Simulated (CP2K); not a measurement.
# PM6 run of Si2H4BrCl (SMILES [SiH3][SiH](Cl)Br)

Aim: the energy change on altering one bond length of Si2H4BrCl at PM6, from 2 runs. 

The results are computed with CP2K 2026.2.

2 further runs of the same task are left out: 2 set aside as unsound or not needed.

## Step 1: Starting point

Si2H4BrCl: 8 atoms, total charge 0, spin state singlet. SMILES: `[SiH3][SiH](Cl)Br`. The coordinates come from a GFN2-xTB relaxation.

Bond lengths: Si1–Si2 2.320 Å, Si2–Cl3 2.032 Å, Si2–Br4 2.235 Å, Si1–H5 1.462 Å, Si1–H6 1.462 Å, Si1–H7 1.464 Å, Si2–H8 1.458 Å. Some angles: Si1–Si2–Cl3 112.7°, Si1–Si2–Br4 109.3°, Cl3–Si2–Br4 107.4°, Si1–Si2–H8 119.5°, Cl3–Si2–H8 106.3°, Br4–Si2–H8 100.5°, Si2–Si1–H5 109.0°, Si2–Si1–H6 111.7°, Si2–Si1–H7 109.3°, H5–Si1–H6 108.9°.

## Step 2: Energy and gradient at PM6

molecule.pdb

```
HETATM    1 Si   MOL A   1      -0.473   1.061   0.478  1.00  0.00          SI
HETATM    2 Si   MOL A   1       0.550  -0.807  -0.443  1.00  0.00          SI
HETATM    3 Cl   MOL A   1       1.454  -1.973   0.954  1.00  0.00          CL
HETATM    4 Br   MOL A   1      -0.989  -2.063  -1.467  1.00  0.00          BR
HETATM    5 H    MOL A   1      -1.131   1.816  -0.587  1.00  0.00           H
HETATM    6 H    MOL A   1      -1.469   0.692   1.483  1.00  0.00           H
HETATM    7 H    MOL A   1       0.543   1.909   1.103  1.00  0.00           H
HETATM    8 H    MOL A   1       1.515  -0.637  -1.522  1.00  0.00           H
END
```

calc.inp

```
&global
  project calc
  run_type ENERGY_FORCE
  print_level MEDIUM
&end

&force_eval
  method Quickstep
  &dft
    &qs
      method PM6
      eps_default 1.0E-10
      &se
        &coulomb
          cutoff [angstrom] 50
          rc_range [angstrom] 0
        &end
        &exchange
          cutoff [angstrom] 50
          rc_range [angstrom] 0
        &end
      &end
    &end
    &poisson
      periodic NONE
      poisson_solver ANALYTIC
    &end
    &scf
      scf_guess ATOMIC
      eps_scf 1.0E-06
      max_scf 100
      added_mos 4
      &diagonalization
        algorithm STANDARD
      &end
      &mixing
        method DIRECT_P_MIXING
        alpha 0.4
      &end
    &end
    &print
      &moments
        periodic F
        reference COM
        max_moment 1
      &end
      &mo ON
        energies T
        occupation_numbers T
        ndigits 6
        &each
          qs_scf 0
        &end
        add_last NUMERIC
      &end
      &hirshfeld OFF
      &end
    &end
  &end
  &subsys
    &cell
      abc 11 12 11
      periodic NONE
    &end
    &topology
      coord_file_name molecule.pdb
      coord_file_format PDB
      conn_file_format OFF
      &center_coordinates
      &end
    &end
  &end
  &print
    &forces ON
    &end
  &end
&end
```

On the command line:

```bash
OMP_NUM_THREADS=1 cp2k.psmp calc.inp > calc.out
```

Output (excerpt; [...] marks lines left out):

```text
CP2K| version string:                                       CP2K version 2026.2
[...]
 GLOBAL| Method name                                                        CP2K
[...]
 GLOBAL| Run type                                                   ENERGY_FORCE
[...]
                             - Atoms:                                          8
[...]
                             - Spherical basis functions:                     40
[...]
 Number of electrons:                                                         26
[...]
     1 P_Mix/Diag. 0.40E+00    0.0     0.63091713       -21.5727027145 -2.16E+01
[...]
    17 DIIS/Diag.  0.72E-07    0.0     0.00000040       -25.1557565067 -4.73E-12
  *** SCF run converged in    17 steps ***
  Core-core repulsion energy [eV]:                           1113.67381654870337
  Core Hamiltonian energy [eV]:                             -1043.79569469896546
  Two-electron integral energy [eV]:                        -1508.80213671149136
  Electronic energy [eV]:                                   -1798.19676305471080
  Total energy [eV]:                                         -684.52294650600777
  Atomic reference energy [eV]:                               682.56922663029661
  Heat of formation [kcal/mol]:                               -45.05385421357663
[...]
 SE_DIPOLE| Moment [Debye]         -0.28084613      -2.22600426      -0.31357342
 SE_DIPOLE| Derivative [a.u.]       0.00000000       0.00000000       0.00000000
 ENERGY| Total FORCE_EVAL ( QS ) energy [hartree]            -25.155756506705021
 FORCES| Atomic forces [hartree/bohr]
 FORCES|   Atom     x               y               z               |f|
 FORCES|      1  1.74085386E-02 -2.67993636E-02 -1.31985105E-02   3.45754795E-02
 FORCES|      2 -2.51613421E-02  1.35508024E-02  1.26017493E-03   2.86060382E-02
 FORCES|      3  9.89663705E-03 -5.35859529E-03  1.40117213E-02   1.79718197E-02
 FORCES|      4 -5.07614640E-03  1.72626313E-03 -1.42423288E-03   5.54758379E-03
 FORCES|      5 -4.92642040E-03  5.82071839E-03 -9.33145157E-03   1.20509904E-02
 FORCES|      6 -7.52757809E-03 -3.82399889E-03  7.65568619E-03   1.13972335E-02
 FORCES|      7  7.72330036E-03  6.98089563E-03  4.77431718E-03   1.14532256E-02
 FORCES|      8  7.66301101E-03  7.90327821E-03 -3.74770465E-03   1.16287933E-02
 FORCES| Sum    -3.60822483E-16  6.93889390E-17 -3.46944695E-16
 FORCES| Total atomic force                                       5.05349691E-16
[...]
```

Wall time 0.24 s (1 thread of Arm Neoverse V2, shared host).

## Step 3: The distorted shape, same level

molecule.pdb

```
HETATM    1 Si   MOL A   1      -1.015   1.761  -0.360  1.00  0.00          SI
HETATM    2 Si   MOL A   1       0.007  -0.107  -1.281  1.00  0.00          SI
HETATM    3 Cl   MOL A   1       1.454  -1.973   0.954  1.00  0.00          CL
HETATM    4 Br   MOL A   1      -1.532  -1.363  -2.305  1.00  0.00          BR
HETATM    5 H    MOL A   1      -1.673   2.516  -1.425  1.00  0.00           H
HETATM    6 H    MOL A   1      -2.012   1.392   0.645  1.00  0.00           H
HETATM    7 H    MOL A   1       0.000   2.609   0.265  1.00  0.00           H
HETATM    8 H    MOL A   1       0.972   0.063  -2.360  1.00  0.00           H
END
```

job.inp

```
&GLOBAL
    PROJECT_NAME job
    RUN_TYPE ENERGY_FORCE
    PRINT_LEVEL MEDIUM
&END

&FORCE_EVAL
    METHOD Quickstep
    &DFT
        # Quickstep
        &QS
            METHOD PM6
            EPS_DEFAULT 1.0E-10
            &SE
                &COULOMB
                    CUTOFF [angstrom] 50
                    RC_RANGE [angstrom] 0
                &END
                &EXCHANGE
                    CUTOFF [angstrom] 50
                    RC_RANGE [angstrom] 0
                &END
            &END
        &END
        # isolated system
        &POISSON
            PERIODIC NONE
            POISSON_SOLVER ANALYTIC
        &END
        &SCF
            SCF_GUESS ATOMIC
            EPS_SCF 1.0E-06
            MAX_SCF 100
            ADDED_MOS 4
            &DIAGONALIZATION
                ALGORITHM STANDARD
            &END
            &MIXING
                METHOD DIRECT_P_MIXING
                ALPHA 0.4
            &END
        &END
        # extra output
        &PRINT
            &MOMENTS
                PERIODIC F
                REFERENCE COM
                MAX_MOMENT 1
            &END
            &MO ON
                ENERGIES T
                OCCUPATION_NUMBERS T
                NDIGITS 6
                &EACH
                    QS_SCF 0
                &END
                ADD_LAST NUMERIC
            &END
            &HIRSHFELD OFF
            &END
        &END
    &END
    # atoms, cell and kinds
    &SUBSYS
        &CELL
            ABC 11.5 12.6 11.3
            PERIODIC NONE
        &END
        &TOPOLOGY
            COORD_FILE_NAME molecule.pdb
            COORD_FILE_FORMAT PDB
            CONN_FILE_FORMAT OFF
            &CENTER_COORDINATES
            &END
        &END
    &END
    # extra output
    &PRINT
        &FORCES ON
        &END
    &END
&END
```

On the command line:

```bash
OMP_NUM_THREADS=1 cp2k.psmp job.inp > job.out
```

Output (excerpt; [...] marks lines left out):

```text
CP2K| version string:                                       CP2K version 2026.2
[...]
 GLOBAL| Method name                                                        CP2K
[...]
 GLOBAL| Run type                                                   ENERGY_FORCE
[...]
                             - Atoms:                                          8
[...]
                             - Spherical basis functions:                     40
[...]
 Number of electrons:                                                         26
[...]
     1 P_Mix/Diag. 0.40E+00    0.0     0.72254830       -21.7173281839 -2.17E+01
[...]
    17 DIIS/Diag.  0.98E-07    0.0     0.00000042       -25.0596660862 -3.99E-12
  *** SCF run converged in    17 steps ***
  Core-core repulsion energy [eV]:                            998.80422831509588
  Core Hamiltonian energy [eV]:                             -1049.46980831118390
  Two-electron integral energy [eV]:                        -1262.48522638266923
  Electronic energy [eV]:                                   -1680.71242150251874
  Total energy [eV]:                                         -681.90819318742263
  Atomic reference energy [eV]:                               682.56922663029661
  Heat of formation [kcal/mol]:                                15.24379453564393
[...]
 ENERGY| Total FORCE_EVAL ( QS ) energy [hartree]            -25.059666086152895
 FORCES| Atomic forces [hartree/bohr]
 FORCES|   Atom     x               y               z               |f|
 FORCES|      1  1.67101004E-02 -2.53551267E-02 -2.91514951E-03   3.05058684E-02
 FORCES|      2 -1.19275416E-02 -4.38097106E-03  3.10614270E-02   3.35599673E-02
 FORCES|      3 -1.92956266E-02  2.55868970E-02 -2.96830395E-02   4.36817277E-02
 FORCES|      4  8.29672781E-04 -1.28963799E-03  5.75251789E-03   5.95340114E-03
 FORCES|      5 -2.73609866E-03  2.01116004E-03 -1.07377064E-02   1.12618533E-02
 FORCES|      6 -6.41993992E-03 -4.86782953E-03  5.42925792E-03   9.71536075E-03
 FORCES|      7  8.33593299E-03  5.03368799E-03  2.70057641E-03   1.01053900E-02
 FORCES|      8  1.45035006E-02  3.26182032E-03 -1.60788379E-03   1.49524677E-02
 FORCES| Sum    -4.44089210E-16  4.16333634E-16  2.08166817E-16
 FORCES| Total atomic force                                       6.43336883E-16
[...]
```

Wall time 0.24 s (1 thread of Arm Neoverse V2, shared host).

## Step 4: Results

Level: PM6.

| quantity | value |
| --- | --- |
| first shape: total energy | -25.15576 Eh |
| first shape: dipole moment | 2.27 D |
| first shape: HOMO energy | -9.20 eV |
| first shape: LUMO energy | -1.39 eV |
| first shape: HOMO–LUMO gap | 7.81 eV |
| first shape: heat of formation at this unrelaxed shape | -45.1 kcal/mol |
| first shape: largest force on an atom | 1.778 eV/Å |
| distorted shape: total energy | -25.05967 Eh |
| distorted shape: dipole moment | 9.66 D |
| distorted shape: HOMO energy | -9.25 eV |
| distorted shape: LUMO energy | -2.59 eV |
| distorted shape: HOMO–LUMO gap | 6.66 eV |
| distorted shape: heat of formation at this unrelaxed shape | 15.2 kcal/mol |
| distorted shape: largest force on an atom | 2.246 eV/Å |
| energy change with the Si2–Cl3 bond stretched from 2.032 to 3.251 Å | 2.615 eV |

What this shows: One bond (distorted shape) is far stretched, which a spin-restricted single reference describes badly. With the Si2–Cl3 bond stretched from 2.032 to 3.251 Å the energy rises by 2.61 eV (252 kJ/mol). The first shape isn't relaxed at this level, so the change isn't measured from a minimum. A restricted reference can't describe the breaking bond well at this length. The largest force (first shape) is 1.78 eV/Å: the shape isn't a stationary point for this species at this level.
